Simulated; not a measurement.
# Li3LaTe: a trial structure relaxed, part 2 of 2

Where does this trial cell of Li3LaTe go when cell and atoms are let free?

DFT PBE, scalar-relativistic, plane waves, PAW.

## (4) Final relaxation

The end of the coarse run is made exact in the group found at a tolerance of 0.06 Å and reduced to its primitive cell.

Input file input.yaml:

```yaml
crystal:
  lattice:
    - [5.7020029715, 0.0, 0.0]
    - [0.0, 5.7020029715, 0.0]
    - [0.0, 0.0, 5.7020029715]
  atoms:
    - { symbol: Li, position: [0.0, 0.5, 0.5] }
    - { symbol: Li, position: [0.5, 0.0, 0.5] }
    - { symbol: Li, position: [0.5, 0.5, 0.0] }
    - { symbol: La, position: [0.5, 0.5, 0.5] }
    - { symbol: Te, position: [0.0, 0.0, 0.0] }
basis:
  ecutwfc: 420
kpoints:
  mp_grid: { grid: [8, 8, 8] }
hamiltonian:
  xc: pbe
scf:
  occupations: { method: gaussian, width: 0.1 }
output:
  forces: true
  stress: true
  eigenvalues: true
  write_density: true
  write_potential: true
  elf: true
  volumetric_format: npy
relax:
  adjacent_minimum: "off"
  f_tol: 0.01
  max_steps: 80
  cell: { stress_tol: 0.05 }
```

Launch:

```
> dft run input.yaml --threads 1 --pin off --max-ram 2560MiB --backend cpu --events-out ev --progress --plain --runs-dir out
```

Log:

```text
Warning: RAYON_NUM_THREADS=1 ignored (pool sized by the plan → 1); use --threads N
Engine: dft, x86_64-unknown-linux-gnu
Pseudopotentials: kind: paw
Pseudopotential: Li, paw, valence charge 3, recommended cutoff 420 eV (normal), Li.paw
Pseudopotential: La, paw, valence charge 11, recommended cutoff 420 eV (normal), La.paw
Pseudopotential: Te, paw, valence charge 16, recommended cutoff 420 eV (normal), Te.paw
Functional definition: PBE
  parameter kappa = 0.804
  parameter beta = 0.06672455060314922
  exchange = pbe_x(kappa = kappa, mu = beta*pi^2/3)
  correlation = pbe_c(beta = beta)
Crystal: 5 atoms, lattice volume = 185.388 Å³
Basis set: ecut = 420 eV, 3695 PW (Γ), exchange–correlation on 80×80×80 points (8 copies of the dense FFT grid, shifted against one another)
Bands: 23, of which v1, the nominal top of the filled ones, is band 18 counted from 1 (17 counted from 0)
Symmetry: 48 space group operations
Space group: Pm-3m (ITA 221), of the structure as read, at distance tolerance 5.7e-5 Å
k-points: 35 of 512
Non-local potential: Li, projectors of the file, l = 0: 3, l = 1: 2, l = 2: 1
Non-local potential: La, projectors of the file, l = 0: 3, l = 1: 2, l = 2: 2, l = 3: 3
Non-local potential: Te, projectors of the file, l = 0: 2, l = 1: 2, l = 2: 2, l = 3: 2
PAW form: soft (Blöchl's): semilocal exchange-correlation on the pseudo side does not see the compensation charge
PAW one-centre angular grid: Li, 110 points (default); XC on 64 Gauss nodes
PAW one-centre angular grid: La, 590 points (default); XC on 64 Gauss nodes
PAW one-centre angular grid: Te, 590 points (default); XC on 64 Gauss nodes
Initial density: superposition of atomic densities (neutral atoms: chi_scale 0, normalization atom), corrected by the library's trained network
Initial wavefunctions: pseudopotential atomic-orbital guess
Functional: x = pbe(κ = 0.804, μ = 0.2195149727645171), c = pbe(β = 0.06672455060314922)
SCF iter   1: F=—  HF=-13839.437301 eV  |F-HF|=—  |Δ(HF+E_count)|=         —  Δρ=4.33e-3  dr2=4.89e-2  ethr=1.77e-3  ⟨swp⟩=4.9  Hψ=3218  notcnv=0
preconditioner: auto → Kerker (q_TF=auto, 2.076 Å⁻¹)  [metal: Δε(μ)=0.009 eV  Ē_g=1.608 eV  σ=0.100 eV  W_gap=0.05  n_scr=26 (ndim 8)  ℏωp=8.6 eV  f_vac=0.000  D(μ)=12.88/eV (n_scr^D=146)]
SCF iter   2: F=—  HF=-13839.430572 eV  |F-HF|=—  |Δ(HF+E_count)|=   6.73e-3  Δρ=2.60e-3  dr2=1.55e-2  ethr=1.36e-4  ⟨swp⟩=2.7  Hψ=1338  notcnv=0
SCF iter   3: F=—  HF=-13839.429505 eV  |F-HF|=—  |Δ(HF+E_count)|=   1.07e-3  Δρ=6.15e-4  dr2=1.71e-3  ethr=4.30e-5  ⟨swp⟩=3.3  Hψ=1227  notcnv=0
SCF iter   4: F=—  HF=-13839.429621 eV  |F-HF|=—  |Δ(HF+E_count)|=   1.16e-4  Δρ=3.32e-4  dr2=1.92e-4  ethr=4.75e-6  ⟨swp⟩=2.9  Hψ=1452  notcnv=0
SCF iter   5: F=—  HF=-13839.429760 eV  |F-HF|=—  |Δ(HF+E_count)|=   1.39e-4  Δρ=8.96e-5  dr2=2.29e-5  ethr=5.32e-7  ⟨swp⟩=2.0  Hψ=1014  notcnv=0
SCF iter   6: F=—  HF=-13839.429851 eV  |F-HF|=—  |Δ(HF+E_count)|=   9.12e-5  Δρ=3.37e-5  dr2=3.39e-6  ethr=6.37e-8  ⟨swp⟩=2.1  Hψ=1364  notcnv=0
SCF iter   7: F=—  HF=-13839.429854 eV  |F-HF|=—  |Δ(HF+E_count)|=   2.57e-6  Δρ=1.05e-5  dr2=2.43e-7  ethr=9.42e-9  ⟨swp⟩=2.8  Hψ=1291  notcnv=0
SCF iter   8: F=-13839.429854 eV  HF=-13839.429854 eV  |F-HF|=1.55e-8  |Δ(HF+E_count)|=   2.86e-7  Δρ=2.48e-6  dr2=1.94e-8  ethr=2.78e-10  ⟨swp⟩=15.9  Hψ=6763  notcnv=0
SCF 1 converged in 8 iterations: F = -13839.429854 eV  dr2 = 1.94e-8
relax step   1: F+E_penalty+E_count = -13839.42985425 eV  Δ(F+E_penalty+E_count) = +0.000e0 eV  max|allowed force component| = 1.250e-29 eV/Å  Δτ_max = 0.0000 Å  P = -0.112 GPa  Ω = 185.388 Å³  (8 SCF iters, dr2 threshold 1.00e-7 eV, accepted)
Crystal: 5 atoms, lattice volume = 184.403 Å³
Initial density: handed on by an earlier stage of this run
Initial wavefunctions: those handed on with the density
iter 1 solved again at ethr=8.61e-6 eV; its pass at ethr=3.10e-3 eV (dr2=3.10e-3 eV) is discarded
SCF iter   1: F=—  HF=-13839.430853 eV  |F-HF|=—  |Δ(HF+E_count)|=         —  Δρ=5.48e-4  dr2=3.13e-3  ethr=8.61e-6  ⟨swp⟩=1.0  Hψ=4671  notcnv=0
preconditioner: auto → Kerker (q_TF=auto, 2.078 Å⁻¹)  [metal: Δε(μ)=0.022 eV  Ē_g=1.625 eV  σ=0.100 eV  W_gap=0.12  n_scr=26 (ndim 8)  ℏωp=8.6 eV  f_vac=0.000  D(μ)=14.17/eV (n_scr^D=170)]
SCF iter   2: F=—  HF=-13839.430441 eV  |F-HF|=—  |Δ(HF+E_count)|=   4.12e-4  Δρ=1.34e-4  dr2=1.39e-4  ethr=8.61e-6  ⟨swp⟩=2.0  Hψ=922  notcnv=0
SCF iter   3: F=—  HF=-13839.430422 eV  |F-HF|=—  |Δ(HF+E_count)|=   1.92e-5  Δρ=6.62e-5  dr2=1.42e-5  ethr=3.85e-7  ⟨swp⟩=2.0  Hψ=948  notcnv=0
SCF iter   4: F=—  HF=-13839.430500 eV  |F-HF|=—  |Δ(HF+E_count)|=   7.79e-5  Δρ=2.26e-5  dr2=1.90e-6  ethr=3.93e-8  ⟨swp⟩=2.6  Hψ=1230  notcnv=0
SCF iter   5: F=—  HF=-13839.430500 eV  |F-HF|=—  |Δ(HF+E_count)|=   4.59e-7  Δρ=6.38e-6  dr2=1.46e-7  ethr=5.28e-9  ⟨swp⟩=2.0  Hψ=983  notcnv=0
SCF iter   6: F=-13839.430500 eV  HF=-13839.430500 eV  |F-HF|=8.40e-9  |Δ(HF+E_count)|=   5.07e-8  Δρ=2.02e-6  dr2=9.15e-9  ethr=8.74e-11  ⟨swp⟩=12.7  Hψ=5951  notcnv=0
SCF 2 converged in 6 iterations: F = -13839.430500 eV  dr2 = 9.15e-9
relax step   2: F+E_penalty+E_count = -13839.43050015 eV  Δ(F+E_penalty+E_count) = -6.459e-4 eV  max|allowed force component| = 4.477e-29 eV/Å  Δτ_max = 0.0000 Å  P = -0.088 GPa  Ω = 184.403 Å³  energy of the carried Pulay correction = +3.094e-5 eV  (6 SCF iters, dr2 threshold 3.15e-8 eV, accepted)
Crystal: 5 atoms, lattice volume = 180.971 Å³
Basis set: ecut = 420 eV, 3575 PW (Γ), exchange–correlation on 80×80×80 points (8 copies of the dense FFT grid, shifted against one another)
iter 1 solved again at ethr=1.12e-4 eV; its pass at ethr=3.10e-3 eV (dr2=4.02e-2 eV) is discarded
SCF iter   1: F=—  HF=-13839.436896 eV  |F-HF|=—  |Δ(HF+E_count)|=         —  Δρ=1.99e-3  dr2=4.00e-2  ethr=1.12e-4  ⟨swp⟩=1.1  Hψ=5298  notcnv=0
preconditioner: auto → Kerker (q_TF=auto, 2.085 Å⁻¹)  [metal: Δε(μ)=0.027 eV  Ē_g=1.628 eV  σ=0.100 eV  W_gap=0.15  n_scr=26 (ndim 8)  ℏωp=8.7 eV  f_vac=0.000  D(μ)=14.29/eV (n_scr^D=170)]
SCF iter   2: F=—  HF=-13839.431675 eV  |F-HF|=—  |Δ(HF+E_count)|=   5.22e-3  Δρ=4.66e-4  dr2=1.56e-3  ethr=1.11e-4  ⟨swp⟩=2.0  Hψ=962  notcnv=0
SCF iter   3: F=—  HF=-13839.431460 eV  |F-HF|=—  |Δ(HF+E_count)|=   2.15e-4  Δρ=2.35e-4  dr2=1.93e-4  ethr=4.33e-6  ⟨swp⟩=2.0  Hψ=947  notcnv=0
SCF iter   4: F=—  HF=-13839.431453 eV  |F-HF|=—  |Δ(HF+E_count)|=   6.61e-6  Δρ=8.92e-5  dr2=2.38e-5  ethr=5.35e-7  ⟨swp⟩=2.5  Hψ=1160  notcnv=0
SCF iter   5: F=—  HF=-13839.431532 eV  |F-HF|=—  |Δ(HF+E_count)|=   7.95e-5  Δρ=2.06e-5  dr2=1.19e-6  ethr=6.60e-8  ⟨swp⟩=2.4  Hψ=1039  notcnv=0
SCF iter   6: F=—  HF=-13839.431533 eV  |F-HF|=—  |Δ(HF+E_count)|=   3.51e-7  Δρ=8.35e-6  dr2=1.52e-7  ethr=3.30e-9  ⟨swp⟩=2.7  Hψ=1422  notcnv=0
SCF iter   7: F=-13839.431533 eV  HF=-13839.431533 eV  |F-HF|=1.06e-8  |Δ(HF+E_count)|=   1.54e-7  Δρ=2.00e-6  dr2=1.38e-8  ethr=5.33e-11  ⟨swp⟩=11.2  Hψ=6500  notcnv=0
SCF 3 converged in 7 iterations: F = -13839.431533 eV  dr2 = 1.38e-8
relax step   3: F+E_penalty+E_count = -13839.43153293 eV  Δ(F+E_penalty+E_count) = -1.033e-3 eV  max|allowed force component| = 1.468e-29 eV/Å  Δτ_max = 0.0000 Å  P = +0.003 GPa  Ω = 180.971 Å³  energy of the carried Pulay correction = +1.400e-4 eV  (7 SCF iters, dr2 threshold 1.92e-8 eV, accepted)
Initial wavefunctions: pseudopotential atomic-orbital guess (no wavefunctions were taken with the density)
iter 1 solved again at ethr=1.38e-7 eV; its pass at ethr=3.10e-3 eV (dr2=4.95e-5 eV) is discarded
SCF iter   1: F=—  HF=-13839.431316 eV  |F-HF|=—  |Δ(HF+E_count)|=         —  Δρ=1.04e-5  dr2=4.52e-8  ethr=1.38e-7  ⟨swp⟩=5.8  Hψ=6263  notcnv=0
preconditioner: auto → Kerker (q_TF=auto, 2.085 Å⁻¹)  [metal: Δε(μ)=0.026 eV  Ē_g=1.672 eV  σ=0.100 eV  W_gap=0.14  n_scr=26 (ndim 8)  ℏωp=8.7 eV  f_vac=0.000  D(μ)=13.81/eV (n_scr^D=170)]
SCF iter   2: F=—  HF=-13839.431387 eV  |F-HF|=—  |Δ(HF+E_count)|=   7.11e-5  Δρ=5.39e-6  dr2=2.70e-8  ethr=1.25e-10  ⟨swp⟩=3.7  Hψ=1924  notcnv=0
SCF iter   3: F=—  HF=-13839.431387 eV  |F-HF|=—  |Δ(HF+E_count)|=   2.40e-8  Δρ=2.06e-6  dr2=4.53e-9  ethr=7.50e-11  ⟨swp⟩=2.2  Hψ=1058  notcnv=0
SCF iter   4: F=—  HF=-13839.431387 eV  |F-HF|=—  |Δ(HF+E_count)|=   5.46e-9  Δρ=5.87e-7  dr2=1.08e-9  ethr=1.26e-11  ⟨swp⟩=2.0  Hψ=956  notcnv=0
SCF iter   5: F=—  HF=-13839.431387 eV  |F-HF|=—  |Δ(HF+E_count)|=   1.06e-9  Δρ=2.06e-7  dr2=1.56e-10  ethr=3.01e-12  ⟨swp⟩=2.0  Hψ=962  notcnv=0
SCF iter   6: F=-13839.431387 eV  HF=-13839.431387 eV  |F-HF|=2.00e-11  |Δ(HF+E_count)|=  1.44e-10  Δρ=7.10e-8  dr2=3.85e-11  ethr=1.00e-12  ⟨swp⟩=7.9  Hψ=4009  notcnv=0
SCF 4 converged in 6 iterations: F = -13839.431387 eV  dr2 = 3.85e-11
relax step   4: F+E_penalty+E_count = -13839.43138723 eV  Δ(F+E_penalty+E_count) = +1.457e-4 eV  max|allowed force component| = 7.854e-30 eV/Å  Δτ_max = 0.0000 Å  P = +0.003 GPa  Ω = 180.971 Å³  stress off target by 2.99e-3 GPa  SCF on the basis re-selected at this cell (its energy is not comparable with the rows above)  (6 SCF iters)
basis re-selected at this cell: Δ(F+E_penalty+E_count) = +1.457e-4 eV, ΔP = +0.000 GPa vs the last step (what re-selecting the basis moved, of the pressure what is left beyond the Pulay correction that the steps carried, after the strain that the cell walked since its last selection, with what the two solves' SCF thresholds leave and, on support functions, any second-order correction that the steps lacked; it is no measure of the basis error at this ecutwfc). This SCF's stress stands 2.99e-3 GPa from its target on what of the cell is left free (relax.cell.stress_tol is 5.00e-2 GPa) and its largest allowed force component is 7.85e-30 eV/Å (relax.f_tol is 1.00e-2 eV/Å): within both
SCF converged after 6 iterations
Free energy (F): -13839.431387 eV
Harris-Foulkes:  -13839.431387 eV  (|F-HF|=2.00e-11)
Internal energy: -13839.362331 eV  (E = F + TS)
E sigma→0 (E₀):  -13839.396859 eV
Entropy (-TS):   -0.069056 eV (-13.811 meV/atom)
Fermi energy:    3.327403 eV
--- Per-component energies (eV) ---
  E_band       = -735.193854
  E_kinetic    = 434.515296
  E_local      = -2773.550144  (includes V_loc(G=0)·N_el)
  E_nonlocal   = -316.823595
  E_hartree    = 1342.704199
  E_xc         = -290.144835
  E_vxc        = -285.546429  (∫ρ·V_xc dr)
  E_paw        = -10139.936892  (= ΣΔE_a)
  E_vpaw       = -479.197268  (= ΣTr[D̂ρ^β])
  E_aug_tail   = -0.000117  (compensation charges beyond the density's cutoff)
  E_ewald      = -2096.126244
  E_smearing   = -0.069056  (= −TS)
  E_closure    = 0.000000  (closes the sum)
  Σ components = -13839.431387   (vs F -13839.431387, Δ=0.00e0)
--- Forces (eV/Å), atoms counted from 1 ---
  atom   1  Li    -0.00000000     0.00000000    -0.00000000
  atom   2  Li    -0.00000000     0.00000000     0.00000000
  atom   3  Li    -0.00000000    -0.00000000     0.00000000
  atom   4  La     0.00000000    -0.00000000    -0.00000000
  atom   5  Te     0.00000000     0.00000000     0.00000000
  max |Σ_I F_I| component: 1.33e-29 eV/Å
--- Stress (GPa, compression-positive) ---
        0.002990       0.000000      -0.000000
        0.000000       0.002990       0.000000
       -0.000000       0.000000       0.002990
  P = ⅓ Tr σ = 0.0030 GPa (0.030 kbar)
--- Band table (eV; the first three rows and the last of 35) ---
  k-point 0: bands = ["-44.1800", "-44.1791", "-44.1791", "-33.1163", "-33.1163", "-33.1152", "-33.1152", "-33.1152", "-30.5372", "-14.2702", "-14.2702", "-14.2702", "-6.7550", "1.6236", "1.9361", "1.9361", "1.9361", "3.0709", "3.0709", "3.9337", "3.9337", "3.9337", "3.9353"]
  k-point 1: bands = ["-44.1800", "-44.1791", "-44.1791", "-33.1163", "-33.1163", "-33.1152", "-33.1152", "-33.1152", "-30.5373", "-14.2700", "-14.2700", "-14.2685", "-6.7503", "1.3359", "1.9370", "1.9370", "2.2112", "3.0935", "3.1673", "3.9258", "3.9258", "3.9279", "3.9361"]
  k-point 2: bands = ["-44.1799", "-44.1792", "-44.1791", "-33.1163", "-33.1162", "-33.1152", "-33.1152", "-33.1152", "-30.5377", "-14.2696", "-14.2696", "-14.2644", "-6.7390", "0.9865", "1.9377", "1.9377", "2.5925", "3.1520", "3.3760", "3.9113", "3.9113", "3.9114", "3.9378"]
  k-point 34: bands = ["-44.1794", "-44.1794", "-44.1794", "-33.1162", "-33.1162", "-33.1152", "-33.1152", "-33.1152", "-30.5399", "-14.2561", "-14.2561", "-14.2561", "-6.6719", "1.1533", "1.1533", "1.1533", "3.2408", "3.4402", "3.4402", "3.9469", "3.9469", "3.9469", "4.0077"]
--- Relaxed structure (3 steps of the walk, 3 accepted, 1 SCFs on fresh bases) ---
  F+E_penalty+E_count = -13839.43138723 eV   max|allowed force component| = 7.854e-30 eV/Å   (the final SCF, on the basis selected at the relaxed cell)
  cell:  # Å, volume = 180.9711 Å³
    - [5.656351886682459, -2.0061770254033706e-36, -1.6049416203226965e-35]
    - [-1.0291688140319292e-33, 5.656351886682459, 0.0]
    - [4.975319023000359e-34, 1.6049416203226965e-35, 5.656351886682459]
  atoms:
    - { symbol: Li, position: [7.036745026343059e-38, 0.49999999999999994, 0.49999999999999994] }
    - { symbol: Li, position: [0.49999999999999994, -3.606331778201994e-37, 0.49999999999999994] }
    - { symbol: Li, position: [0.49999999999999994, 0.49999999999999994, -4.441945235519361e-37] }
    - { symbol: La, position: [0.49999999999999994, 0.49999999999999994, 0.49999999999999994] }
    - { symbol: Te, position: [7.036744903466522e-38, 1.6712269223350762e-37, 6.157151809988848e-38] }
```

Wall time 47 s (1 thread of AMD EPYC 7R43 (Zen 3), shared host); peak memory 0.56 GiB.

Step by step:

| step | E - E(step 1) (eV/cell) | largest force component (eV/Å) | pressure (GPa) | volume (Å³) |
| --- | --- | --- | --- | --- |
| 1 | 0.0000 | 0.0000 | -0.11 | 185.39 |
| 2 | -0.0006 | 0.0000 | -0.09 | 184.40 |
| 3 | -0.0017 | 0.0000 | 0.00 | 180.97 |
| 4 | -0.0015 | 0.0000 | 0.00 | 180.97 |

Step 1 is the start. Step 4 repeats the geometry before it on a plane-wave basis chosen anew for that cell, so its energy need not be comparable with the rows above.

|  | before | after | change |
| --- | --- | --- | --- |
| a (Å) | 5.702 | 5.656 | -0.8 % |
| b (Å) | 5.702 | 5.656 | -0.8 % |
| c (Å) | 5.702 | 5.656 | -0.8 % |
| volume (Å³/atom) | 37.08 | 36.19 | -2.4 % |
| shortest distance (Å) | 2.851 | 2.828 | -0.8 % |
| space group (0.01 Å) | Pm-3m | Pm-3m | same |

The run keeps the 48 symmetry operations of the start, so it could not have lowered the symmetry.

Density in a lattice plane of the grid's cell (edges 5.66 and 5.66 Å, at 0.500 of the third edge), which holds Li and La.

Ten even steps from '0' (0.01 e/Å³) to '9' (8.16 e/Å³):
```
000000000003530000000000
000000000000000000000000
000000000000000000000000
000000000000000000000000
000000000000000000000000
000000000000000000000000
000000000011111000000000
000000000111111100000000
530000001121112110000003
961000001111111110000016
530000001121112110000003
000000000111111100000000
000000000011111000000000
000000000000000000000000
000000000000000000000000
000000000000000000000000
000000000000000000000000
000000000000000000000000
000000000003530000000000
000000000016961000000000
```
Columns run along the first of these edges and rows up along the second, over one cell in 24 and 20 even steps from the bottom left corner. Atoms in the plane (fractional): Li at (0.00, 0.50), Li at (0.50, 1.00), La at (0.50, 0.50).

ELF in the same plane.

Ten even steps from ' ' (0.01) to '@' (0.98):
```
        ........    --%%@@%%--    ........      
        ....::::..    ..::..    ..::::....      
    ......::::--::::..      ..::::--::::......  
........::::::::::--------------::::::::::......
....::::::::......::--==++==--::......::::::::..
    ..::--::......--++**##**++--......::--::..  
      ..--::::::--**##%%%%%%##**--::::::--..    
==::    ::----==**##%%######%%##**==----::    ::
@@@@--  ..====**%%%%**--..--**%%%%**====..  --@@
@@@@++  ..==++**%%%%++..  ..++%%%%**++==..  ++@@
@@@@--  ..====**%%%%**--..--**%%%%**====..  --@@
==::    ::----==**##%%######%%##**==----::    ::
      ..--::::::--**##%%%%%%##**--::::::--..    
    ..::--::......--++**##**++--......::--::..  
....::::::::......::--==++==--::......::::::::..
........::::::::::--------------::::::::::......
    ......::::--::::..      ..::::--::::......  
        ....::::..    ..::..    ..::::....      
        ........    --%%@@%%--    ........      
          ....      ##@@@@@@##      ....        
```
Columns run along the first of these edges and rows up along the second, over one cell in 24 and 20 even steps from the bottom left corner. Atoms in the plane (fractional): Li at (0.00, 0.50), Li at (0.50, 1.00), La at (0.50, 0.50).

Both are smooth fields of the valence electrons: close to the nuclei they are not physical.

The highest ELF values outside the cores: 0.70 beside Te, off the lines to its neighbours, 1.4 Å from Te.

## (5) Changed: mp_grid.shift [0.5, 0.5, 0.5], dr2_threshold 1.0e-08

Changes to input.yaml since step 4:

```diff
@@ -14,3 +14,3 @@
 kpoints:
-  mp_grid: { grid: [8, 8, 8] }
+  mp_grid: { grid: [8, 8, 8], shift: [0.5, 0.5, 0.5] }
 hamiltonian:
@@ -19,10 +19,7 @@
   occupations: { method: gaussian, width: 0.1 }
+  convergence: { dr2_threshold: 1.0e-08 }
 output:
   forces: true
+  eigenvalues: true
   stress: true
-  eigenvalues: true
-  write_density: true
-  write_potential: true
-  elf: true
-  volumetric_format: npy
 relax:
```

Launch:

```
> dft run input.yaml --threads 1 --pin off --max-ram 2560MiB --backend cpu --events-out ev --progress --plain --runs-dir out
```

Log, cut to the lines that bear on the results:

```text
Warning: relax.cell: scf.convergence.dr2_threshold = 1e-8 eV is looser than the 5e-10 eV advised for a relaxation that steers and ends on the stress (1e-10 eV for each atom of the cell: 5). What an SCF threshold leaves in a stress goes as its square root, and in the free energy as the [...]
Warning: RAYON_NUM_THREADS=1 ignored (pool sized by the plan → 1); use --threads N
[...]
[... 5 set-up lines as earlier in the session ...]
[...]
Crystal: 5 atoms, lattice volume = 185.388 Å³
Basis set: ecut = 420 eV, 3695 PW (Γ), exchange–correlation on 80×80×80 points (8 copies of the dense FFT grid, shifted against one another)
Bands: 23, of which v1, the nominal top of the filled ones, is band 18 counted from 1 (17 counted from 0)
[... 1 set-up line as earlier in the session ...]
[...]
  atom   4  La     0.00000000     0.00000000    -0.00000000
  atom   5  Te    -0.00000000     0.00000000     0.00000000
[...]
--- Stress (GPa, compression-positive) ---
        0.000026       0.000000      -0.000000
        0.000000       0.000026       0.000000
       -0.000000       0.000000       0.000026
  P = ⅓ Tr σ = 0.0000 GPa (0.000 kbar)
--- Band table (eV; the first three rows and the last of 20) ---
[... band rows left out ...]
[...]
--- Relaxed structure (3 steps of the walk, 3 accepted, 1 SCFs on fresh bases) ---
  F+E_penalty+E_count = -13839.43250582 eV   max|allowed force component| = 4.135e-30 eV/Å   (the final SCF, on the basis selected at the relaxed cell)
  cell:  # Å, volume = 183.0493 Å³
    - [5.677920673681727, 1.554787194687612e-35, -4.012354050806741e-35]
    - [1.554787194687612e-35, 5.677920673681727, 0.0]
    - [-8.024708101613482e-36, 0.0, 5.677920673681727]
  atoms:
    - { symbol: Li, position: [-6.684907680984619e-37, 0.5, 0.5] }
    - { symbol: Li, position: [0.5, -6.157151820843042e-38, 0.5] }
    - { symbol: Li, position: [0.5, 0.5, -1.0115320837951659e-37] }
    - { symbol: La, position: [0.5, 0.5, 0.5] }
    - { symbol: Te, position: [-4.046128333788027e-37, 1.14347105115499e-37, -3.518372452552446e-38] }
```

Run time: 24 s. Hardware: 1 thread of AMD EPYC 7R43 (Zen 3), shared host; peak memory 0.51 GiB.

```csv
run,ending,energy change,pressure (GPa),gap (eV),force (eV/Å),cycles,time
step 4,converged,0,0.0,0.00,0.00,-,47 s
variant,converged,-0.2 meV/atom,0.0,0.00,0.00,-,24 s
```

Changing the k-point mesh and convergence setting moves the energy by -0.2 meV/atom, and the final volume goes from 180.97 to 183.05 Å³. Sampling errors of the energy have no fixed sign.

## (6) Summary of results

The summary covers parts 1 to 2. Changes of volume or cell count from the first structure of part 1.

| quantity | value |
| --- | --- |
| symmetry at the end (tolerance 0.05 Å) | space group Pm-3m (No. 221) |
| conventional cell | a = 5.656 Å, b = 5.656 Å, c = 5.656 Å, α = 90.00°, β = 90.00°, γ = 90.00° |
| volume | 36.19 Å³/atom |
| energy over the elements | +0.94 eV/atom |
| gap on the mesh | none (metal) |

**Reading.** The space group Pm-3m (No. 221) is kept, and the volume per atom grows by 94.9 % from the first guess. With a positive formation energy it can't be a ground state. No finished test with a distortion of lower symmetry is shown, so the end may be a saddle point. The runs treat La, Te without spin-orbit coupling.
